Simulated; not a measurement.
# TiMoSe3: what a guessed cell relaxes into

Where does this trial cell of TiMoSe3 go when cell and atoms are let free?

Computed with an electronic-structure code (DFT PBE, scalar-relativistic, plane waves, PAW, unless a step's input says otherwise).

**1. The system as given**

Symmetry: Pm-3m, No. 221, cubic system. The conventional cell has a = 4.932 Å, b = 4.932 Å, c = 4.932 Å, α = 90.00°, β = 90.00°, γ = 90.00°. Ti (site symmetry m-3m) has 12 Se at 3.49 Å as nearest neighbours. Mo (site symmetry m-3m) has 6 Se at 2.47 Å as nearest neighbours. Se (site symmetry 4/mmm) has 2 Mo at 2.47 Å and 4 Ti at 3.49 Å as nearest neighbours.

Structure file:

```
CELL_PARAMETERS angstrom
4.93213 0.00000 0.00000
0.00000 4.93213 0.00000
0.00000 0.00000 4.93213
ATOMIC_POSITIONS crystal
Ti 0.50000 0.50000 0.50000
Mo 0.00000 0.00000 0.00000
Se 0.50000 0.00000 0.00000
Se 0.00000 0.50000 0.00000
Se 0.00000 0.00000 0.50000
```

Recipe of the guess: random cell by space group and Wyckoff sites (Pm-3m, No. 221). The dimensions are guesses.

**2. A first look at the guess**

The input, input.yaml:

```yaml
crystal:
  lattice:
    - [4.93212584, 0.0, 0.0]
    - [0.0, 4.93212584, 0.0]
    - [0.0, 0.0, 4.93212584]
  atoms:
    - { symbol: Ti, position: [0.5, 0.5, 0.5], spin: 1.0 }
    - { symbol: Mo, position: [0.0, 0.0, 0.0], spin: 1.0 }
    - { symbol: Se, position: [0.5, 0.0, 0.0] }
    - { symbol: Se, position: [0.0, 0.5, 0.0] }
    - { symbol: Se, position: [0.0, 0.0, 0.5] }
basis:
  ecutwfc: 420
kpoints:
  mp_grid: { grid: [4, 4, 4] }
hamiltonian:
  xc: pbe
scf:
  occupations: { method: gaussian, width: 0.1 }
  lower_state_search: "off"
output:
  forces: true
  stress: true
  eigenvalues: true
  populations: true
magnetization:
  spin_polarized: true
```

The run is started by

```sh
$ dft run input.yaml --threads 1 --pin off --max-ram 2560MiB --backend cpu --events-out ev --progress --plain --runs-dir out
```

Standard output, cut to the lines that bear on the results:

```text
[...]
SCF converged after 25 iterations
Magnetization: 3.6298 μB (38.8149 up, 35.1851 down)
Absolute magnetization: 4.2230 μB (∫|ρ↑−ρ↓|, with the PAW one-centre terms)
Spin contamination: 0.1829 ħ² per cell (⟨S²⟩ above its minimum at these occupations)
Per-site moments (μB) at R_I (Å): [(2.083037217345942, 1.4386100961908763), (1.145924748706901, 1.0172509545000001), (-0.07594576255831585, 1.0172509545000001), (-0.07594576255831659, 1.0172509545000001), (-0.07594576255831618, 1.0172509545000001)]
Free energy (F): -23861.296446 eV
[...]
E sigma→0 (E₀):  -23861.282686 eV
Entropy (-TS):   -0.027520 eV (-5.504 meV/atom)
Fermi energy:    9.869066 eV
[...]
--- Forces (eV/Å), atoms counted from 1 ---
  atom   1  Ti     0.00000000    -0.00000000     0.00000000
  atom   2  Mo    -0.00000000     0.00000000     0.00000000
  atom   3  Se    -0.00000000     0.00000000    -0.00000000
  atom   4  Se     0.00000000     0.00000000    -0.00000000
  atom   5  Se     0.00000000     0.00000000     0.00000000
[...]
--- Stress (GPa, compression-positive) ---
        0.443796       0.000000       0.000000
        0.000000       0.443796       0.000000
        0.000000       0.000000       0.443796
  P = ⅓ Tr σ = 0.4438 GPa (4.438 kbar)
--- Band table (eV; the first three rows and the last of 20) ---
[...]
--- Löwdin populations: 5 sites ---
  site symbol       q [e]    m [muB]
     0     Ti     11.1671     2.4248
     1     Mo     13.7163     1.5010
     2     Se     16.3005    -0.1171
     3     Se     16.3005    -0.1171
     4     Se     16.3005    -0.1171
  spilling = 0.002907 (of n_electrons = 74.000000)
```

Run time: 7.2 s. Hardware: 1 thread of AMD EPYC 9R45 (Zen 5), shared host; peak memory 0.52 GiB.

Per atom:

| atom | moment in the atom's sphere (μB) | Löwdin electrons |
| --- | --- | --- |
| Ti1 | 2.08 | 11.17 |
| Mo2 | 1.15 | 13.72 |
| Se3 | -0.08 | 16.30 |
| Se4 | -0.08 | 16.30 |
| Se5 | -0.08 | 16.30 |

The Löwdin counts miss 0.21 of the 74 electrons, which the atomic orbitals do not span, so they are no charges.

Read-out: pressure 0.4 GPa, largest force 0.00 eV/Å, gap on this mesh none (metal). A cheap, loose relaxation comes first.

**3. A loose first relaxation**

input.yaml: that of step 2 with these lines changed.

```diff
@@ -27 +27,6 @@
   spin_polarized: true
+relax:
+  adjacent_minimum: "off"
+  f_tol: 0.04
+  max_steps: 70
+  cell: { stress_tol: 0.4 }
```

The run is started by

```sh
$ dft run input.yaml --threads 1 --pin off --max-ram 2560MiB --backend cpu --events-out ev --progress --plain --runs-dir out
```

Standard output, cut to the lines that bear on the results:

```text
Warning: RAYON_NUM_THREADS=1 ignored (pool sized by the plan → 1); use --threads N
[...]
Pseudopotentials: kind: paw
Pseudopotential: Ti, paw, valence charge 12, recommended cutoff 420 eV (normal), Ti.paw
Pseudopotential: Mo, paw, valence charge 14, recommended cutoff 420 eV (normal), Mo.paw
Pseudopotential: Se, paw, valence charge 16, recommended cutoff 420 eV (normal), Se.paw
Functional definition: PBE
[...]
Crystal: 5 atoms, lattice volume = 119.978 Å³
Basis set: ecut = 420 eV, 2325 PW (Γ), exchange–correlation on 72×72×72 points (8 copies of the dense FFT grid, shifted against one another)
Bands: 46, of which v1, the nominal top of the filled ones, is band 37 counted from 1 (36 counted from 0)
Symmetry: 48 space group operations
Space group: Pm-3m (ITA 221), of the structure as read, at distance tolerance 4.9e-5 Å
[...]
  F+E_penalty+E_count = -23861.29736532 eV   max|allowed force component| = 7.760e-30 eV/Å   (the final SCF, on the basis selected at the relaxed cell)
  cell:  # Å, volume = 120.8329 Å³
    - [4.94380909265033, 8.827178911774831e-35, 6.419766481290786e-35]
    - [1.2037062152420224e-34, 4.94380909265033, 0.0]
    - [6.419766481290786e-35, 0.0, 4.94380909265033]
  atoms:
    - { symbol: Ti, position: [0.5, 0.5, 0.5] }
    - { symbol: Mo, position: [1.6270282555510553e-37, 2.0337853194388196e-38, 3.0506779791582286e-38] }
    - { symbol: Se, position: [0.5, -1.1948488751703092e-37, -1.4744943565931563e-37] }
    - { symbol: Se, position: [-2.44054238332661e-37, 0.5, 5.592909628456753e-38] }
    - { symbol: Se, position: [-2.4405423833265833e-37, -6.864025453106015e-38, 0.5] }
--- Löwdin populations: 5 sites ---
  site symbol       q [e]    m [muB]
     0     Ti     11.1636     2.4256
     1     Mo     13.7092     1.5119
     2     Se     16.3044    -0.1208
     3     Se     16.3044    -0.1208
     4     Se     16.3044    -0.1208
  spilling = 0.002893 (of n_electrons = 74.000000)
```

It took 14 s on 1 thread of AMD EPYC 9R45 (Zen 5), shared host; peak memory 0.53 GiB.

Relaxation path:

| step | E - E(step 1) (eV/cell) | largest force component (eV/Å) | pressure (GPa) | volume (Å³) |
| --- | --- | --- | --- | --- |
| 1 | 0.0000 | 0.0000 | 0.44 | 119.98 |
| 2 | -0.0008 | 0.0000 | -0.09 | 120.83 |
| 3 | -0.0009 | 0.0000 | -0.09 | 120.83 |

Step 1 is the start. Step 3 repeats the geometry before it on a plane-wave basis chosen anew for that cell, so its energy need not be comparable with the rows above.

|  | before | after | change |
| --- | --- | --- | --- |
| a (Å) | 4.932 | 4.944 | +0.2 % |
| b (Å) | 4.932 | 4.944 | +0.2 % |
| c (Å) | 4.932 | 4.944 | +0.2 % |
| volume (Å³/atom) | 24.00 | 24.17 | +0.7 % |
| shortest distance (Å) | 2.466 | 2.472 | +0.2 % |
| space group (0.01 Å) | Pm-3m | Pm-3m | same |

The run keeps the 48 symmetry operations of the start, so it could not have lowered the symmetry.

By site:

| atom | moment in the atom's sphere (μB) | Löwdin electrons |
| --- | --- | --- |
| Ti1 | 2.09 | 11.16 |
| Mo2 | 1.16 | 13.71 |
| Se3 | -0.08 | 16.30 |
| Se4 | -0.08 | 16.30 |
| Se5 | -0.08 | 16.30 |

The Löwdin counts miss 0.21 of the 74 electrons, which the atomic orbitals do not span, so they are no charges.

[end of part 1 of 2]
